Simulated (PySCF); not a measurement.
**C₄H₅FN₂: runs on many settings**

Which settings matter for C₄H₅FN₂ (`Cn1ccnc1F`), and how do bad ones show?

The runs use PySCF 2.14.0, with density-fitted response routines of our own; the level of theory stands in each step. All values are computed, except where a source is named. Atoms are numbered from 0 throughout.

## (1) The molecule as given

12 atoms, charge 0, multiplicity 1; geometry from: GFN2-xTB.

Bonds of the start (Å): C0–N1 1.44, N1–C2 1.37, C2–C3 1.36, C3–N4 1.36, N4–C5 1.29, C5–F6 1.33, C5–N1 1.35, C0–H7 1.09, C0–H8 1.09, C0–H9 1.09, C2–H10 1.07, C3–H11 1.07.

## (2) Excited states and response: BP86/def2-SVPD

What the job is given:

```
{"job": {"kind": "uv", "xc": "BP86", "basis": "def2-SVPD", "nstates": 1, "ntriplets": 2, "tda": true}, "charge": 0, "multiplicity": 1}
C     -1.639414    -0.278681     0.174725
N     -0.242988     0.012383     0.003945
C      0.818447    -0.823071     0.250756
C      1.942205    -0.116396    -0.053010
N      1.612102     1.135655    -0.481732
C      0.319201     1.163184    -0.430619
F     -0.452179     2.189479    -0.761280
H     -1.926213    -1.132733    -0.441434
H     -1.852977    -0.508787     1.220398
H     -2.221333     0.590497    -0.127008
H      0.675773    -1.818680     0.615034
H      2.968575    -0.413536     0.004198
```

Level: TDA BP86/def2-SVPD, vertical, gas phase, core orbitals frozen in the response.

Launch:

```bash
$ OMP_NUM_THREADS=1 python probes_run.py task.json out
```

This one command runs all jobs of the session in turn.

Log:

```text
coarse grid: 10656 points
cycle   1  E = -364.3698716507  dE =  1.148e+00  |g| = 6.299e-01  |ddm| = 6.259e+00
cycle   2  E = -364.0222464912  dE =  3.476e-01  |g| = 1.389e+00  |ddm| = 4.405e+00
cycle   3  E = -364.4461518000  dE = -4.239e-01  |g| = 2.603e-01  |ddm| = 3.550e+00
cycle   4  E = -364.4598732579  dE = -1.372e-02  |g| = 8.765e-02  |ddm| = 3.939e-01
cycle   5  E = -364.4611277096  dE = -1.254e-03  |g| = 4.352e-02  |ddm| = 2.277e-01
cycle   6  E = -364.4615988675  dE = -4.712e-04  |g| = 1.123e-02  |ddm| = 8.437e-02
cycle   7  E = -364.4616227335  dE = -2.387e-05  |g| = 4.223e-03  |ddm| = 1.721e-02
cycle   8  E = -364.4616268147  dE = -4.081e-06  |g| = 5.009e-04  |ddm| = 6.697e-03
final grid: 105280 points
cycle   9  E = -364.5205545848  dE = -5.214e-05  |g| = 4.686e-03  |ddm| = 1.538e-01
cycle  10  E = -364.5205458640  dE =  8.721e-06  |g| = 7.705e-03  |ddm| = 2.364e-02
cycle  11  E = -364.5205595217  dE = -1.366e-05  |g| = 1.420e-03  |ddm| = 1.541e-02
cycle  12  E = -364.5205599364  dE = -4.147e-07  |g| = 2.190e-04  |ddm| = 1.760e-03
cycle  13  E = -364.5205599416  dE = -5.204e-09  |g| = 1.387e-04  |ddm| = 4.033e-04
cycle  14  E = -364.5205599461  dE = -4.442e-09  |g| = 2.159e-05  |ddm| = 2.027e-04
cycle  15  E = -364.5205599461  dE = -6.878e-11  |g| = 1.733e-05  |ddm| = 7.281e-05
converged SCF energy = -364.5205599461

Static polarisability (au): isotropic 60.897, principal 41.991 66.253 74.447

Singlet excitations
state   eV       nm        f      main configurations
  1   5.6182    220.7   0.00568   H->L+1 1.00

Triplet excitations (Tamm-Dancoff, eV): 4.5112 5.5423
```

Run time: 22 s. Hardware: 1 thread of Intel Xeon Platinum 8488C, shared host.

Frontier orbitals and where they lie:

```tsv
orbital	eV	atoms
HOMO−3	-9.76	F6 21 %, N1 13 %, N4 13 %
HOMO−2	-7.04	N4 32 %, N1 29 %, C3 12 %
HOMO−1	-6.67	N4 67 %, C3 10 %, C5 10 %
HOMO	-5.67	C2 28 %, C3 23 %, C5 16 %
LUMO	-0.48	C2 22 %, N1 18 %, C3 16 %
LUMO+1	-0.05	C0 32 %, C5 13 %, H7 10 %
LUMO+2	0.51	N4 33 %, C3 19 %, C5 19 %
```

With each of the 1 states as a Gaussian band of 0.4 eV half-width at 1/e, the curve within the window shown has maxima at 220 nm (ε 230) L/(mol cm). Beyond the last state computed it falls off for lack of states. The curve at chosen wavelengths:

```csv
nm,ε (L/mol/cm)
209,131
210,145
212,172
213,184
215,205
216,214
218,225
219,229
221,229
222,227
224,217
225,210
227,193
228,183
230,161
231,150
233,127
234,116
236,95
237,86
239,68
240,60
242,47
243,41
245,31
246,26
```

Ground-state properties from the same run:

```tsv
property	computed
dipole moment (D)	4.18
polarisability (Å³)	9.02
HOMO–LUMO gap (eV)	5.19
−ε(HOMO) (eV)	5.67
```

## (3) Ultraviolet spectrum: HCTH407/def2-SVPD

Settings changed since step 2:

```diff
@@ -1,2 +1,2 @@
-{"job": {"kind": "uv", "xc": "BP86", "basis": "def2-SVPD", "nstates": 1, "ntriplets": 2, "tda": true}, "charge": 0, "multiplicity": 1}
+{"job": {"kind": "uv", "xc": "HCTH407", "basis": "def2-SVPD", "nstates": 3, "ntriplets": 2, "tda": false, "scf": {"max_cycle": 80}}, "charge": 4, "multiplicity": 1}
 C     -1.639414    -0.278681     0.174725
```

Method: TDDFT HCTH407/def2-SVPD, vertical, gas phase, core orbitals frozen in the response.

Log:

```text
final grid: 105280 points
cycle   1  E = -361.0309165465  dE =  4.465e+00  |g| = 1.326e+00  |ddm| = 5.978e+00
cycle   2  E = -352.8445575432  dE =  8.186e+00  |g| = 5.669e+00  |ddm| = 6.704e+00
cycle   3  E = -360.6388740138  dE = -7.794e+00  |g| = 1.853e+00  |ddm| = 5.760e+00
cycle   4  E = -359.5752406486  dE =  1.064e+00  |g| = 2.126e+00  |ddm| = 3.770e+00
cycle   5  E = -360.9515825629  dE = -1.376e+00  |g| = 1.284e+00  |ddm| = 3.578e+00
cycle   6  E = -361.4632457111  dE = -5.117e-01  |g| = 6.066e-01  |ddm| = 2.611e+00
cycle   7  E = -361.1437832848  dE =  3.195e-01  |g| = 1.031e+00  |ddm| = 2.621e+00
cycle   8  E = -361.2793158395  dE = -1.355e-01  |g| = 8.381e-01  |ddm| = 4.530e-01
cycle   9  E = -361.3201381892  dE = -4.082e-02  |g| = 7.957e-01  |ddm| = 1.678e-01
cycle  10  E = -361.5522895690  dE = -2.322e-01  |g| = 2.608e-01  |ddm| = 2.570e+00
[... 60 cycles left out ...]
cycle  71  E = -361.3109379031  dE =  2.146e-01  |g| = 8.347e-01  |ddm| = 2.292e+00
cycle  72  E = -361.5501008037  dE = -2.392e-01  |g| = 2.575e-01  |ddm| = 1.043e+00
cycle  73  E = -361.5342379562  dE =  1.586e-02  |g| = 3.487e-01  |ddm| = 1.276e+00
cycle  74  E = -361.3602104335  dE =  1.740e-01  |g| = 7.232e-01  |ddm| = 2.580e+00
cycle  75  E = -361.5607323714  dE = -2.005e-01  |g| = 1.799e-01  |ddm| = 1.944e+00
cycle  76  E = -361.5474597760  dE =  1.327e-02  |g| = 2.584e-01  |ddm| = 1.087e+00
cycle  77  E = -361.4458958570  dE =  1.016e-01  |g| = 5.787e-01  |ddm| = 2.633e+00
cycle  78  E = -361.5108974733  dE = -6.500e-02  |g| = 4.099e-01  |ddm| = 1.185e+00
cycle  79  E = -361.4589907468  dE =  5.191e-02  |g| = 5.473e-01  |ddm| = 4.166e-01
cycle  80  E = -361.4785657761  dE = -1.958e-02  |g| = 5.056e-01  |ddm| = 6.916e-01
SCF not converged, last energy = -361.4785657761
```

It took 1.8 min on 1 thread of Intel Xeon Platinum 8488C, shared host.

Diagnosis: After 80 cycles the gradient is still 5.1e-01. Besides, the charge was set to +4 in this input. The remedy is to restore the charge. Numbers printed on the way are no properties of the molecule.

## (4) NMR shieldings: wB97X-D/pcSseg-1

Settings changed since step 3:

```diff
@@ -1,2 +1,2 @@
-{"job": {"kind": "uv", "xc": "HCTH407", "basis": "def2-SVPD", "nstates": 3, "ntriplets": 2, "tda": false, "scf": {"max_cycle": 80}}, "charge": 4, "multiplicity": 1}
+{"job": {"kind": "nmr", "xc": "wB97X-D", "basis": "pcSseg-1", "pop": true, "scf": {"aux": "def2-universal-jkfit", "guess": "huckel"}}, "charge": 0, "multiplicity": 1}
 C     -1.639414    -0.278681     0.174725
```

With the program's defaults for keys left out, this is: GIAO wB97X-D/pcSseg-1 NMR shielding, non-relativistic, gas phase.

Log:

```text
final grid: 105280 points
cycle   1  E = -362.7970953286  dE = -1.207e+00  |g| = 3.095e+00  |ddm| = 4.089e+00
cycle   2  E = -362.7493229883  dE =  4.777e-02  |g| = 3.156e+00  |ddm| = 3.668e+00
cycle   3  E = -364.5646737403  dE = -1.815e+00  |g| = 4.534e-01  |ddm| = 2.117e+00
cycle   4  E = -364.5914511823  dE = -2.678e-02  |g| = 2.798e-01  |ddm| = 4.606e-01
cycle   5  E = -364.6073220835  dE = -1.587e-02  |g| = 5.080e-02  |ddm| = 2.102e-01
cycle   6  E = -364.6078168370  dE = -4.948e-04  |g| = 1.230e-02  |ddm| = 4.483e-02
cycle   7  E = -364.6078559328  dE = -3.910e-05  |g| = 4.213e-03  |ddm| = 1.641e-02
cycle   8  E = -364.6078610258  dE = -5.093e-06  |g| = 1.487e-03  |ddm| = 5.418e-03
cycle   9  E = -364.6078622298  dE = -1.204e-06  |g| = 3.806e-04  |ddm| = 3.103e-03
cycle  10  E = -364.6078623241  dE = -9.432e-08  |g| = 1.589e-04  |ddm| = 8.786e-04
cycle  11  E = -364.6078623339  dE = -9.837e-09  |g| = 5.686e-05  |ddm| = 2.405e-04
cycle  12  E = -364.6078623352  dE = -1.300e-09  |g| = 1.513e-05  |ddm| = 1.064e-04
cycle  13  E = -364.6078623353  dE = -8.606e-11  |g| = 6.738e-06  |ddm| = 2.686e-05
converged SCF energy = -364.6078623353

GIAO shielding tensors (ppm)
atom      isotropic    diamagn.    paramagn.     s11        s22        s33       span
  0 C      155.975     244.173     -88.198    134.327    146.239    187.361     53.034
  1 N      109.832     333.619    -223.787     30.421    123.130    175.944    145.523
  2 C       66.972     253.370    -186.398    -11.271     82.402    129.784    141.055
  3 C       55.609     255.766    -200.157    -27.955     55.670    139.113    167.068
  4 N        8.817     334.491    -325.674   -189.839    -15.585    231.876    421.715
  5 C       27.993     250.649    -222.656    -42.765     51.877     74.867    117.632
  6 F      305.807     472.684    -166.877    194.610    350.756    372.054    177.444
  7 H       28.368      28.858      -0.490     23.604     26.279     35.222     11.618
  8 H       28.368      28.836      -0.469     23.647     26.194     35.262     11.615
  9 H       27.960      28.994      -1.034     22.743     28.352     32.785     10.042
 10 H       25.293      32.130      -6.837     22.432     26.181     27.266      4.834
 11 H       24.854      30.912      -6.058     22.094     25.109     27.360      5.266
```

Wall time 18 s (1 thread of Intel Xeon Platinum 8488C, shared host).

The references, computed at this level on geometries of the same kind, shield at (ppm): ¹H TMS 31.83, ¹³C TMS 187.1, ¹⁹F CFCl3 181.1, ¹⁵N NH3 266.0. Their shielding less the atom's gives the shift. The references are single molecules in the gas phase, so shifts against H2O, NH3, PH3, H3PO4 or CFCl3 are not on the usual liquid scales and can be off by tens of ppm. Atoms listed in one row are averaged.

```tsv
atoms	environment	σ (ppm)	δ (ppm)
C5	aromatic carbon bearing fluorine	28.0	159.1
C3	aromatic CH next to a ring nitrogen	55.6	131.5
C2	aromatic CH next to a ring nitrogen	67.0	120.1
C0	methyl carbon bonded to N	156.0	31.1
H11	hydrogen on an aromatic CH next to a ring nitrogen	24.85	6.98
H10	hydrogen on an aromatic CH next to a ring nitrogen	25.29	6.54
H7, H8, H9	hydrogen on a methyl carbon bonded to N	28.23	3.60
N4	pyridine-type nitrogen of an azole	8.8	257.2
N1	pyrrole-type ring nitrogen	109.8	156.2
F6	aryl fluorine	305.8	-124.7
```

The run also stored atomic charges by several schemes (e):

```tsv
atoms	Mulliken	IAO	Hirshfeld	ESP fit
C0	-0.03	-0.31	-0.05	-0.53
N1	-0.61	-0.12	-0.02	0.27
C2	0.07	-0.15	-0.05	-0.62
C3	0.01	-0.09	-0.04	0.16
N4	-0.42	-0.37	-0.24	-0.61
C5	0.66	0.46	0.18	0.55
F6	-0.26	-0.25	-0.07	-0.21
```

Mayer bond orders: C0–N1 0.90, N1–C2 1.08, C2–C3 1.60, C3–N4 1.29, N4–C5 1.66, C5–F6 1.01, C5–N1 1.17.

Ring of atoms N1, C2, C3, N4, C5: NICS(0) -13.2, NICS(1) -9.9, NICS(1)zz -26.0 ppm (means of both faces).

(Part 1 of 2 ends here.)
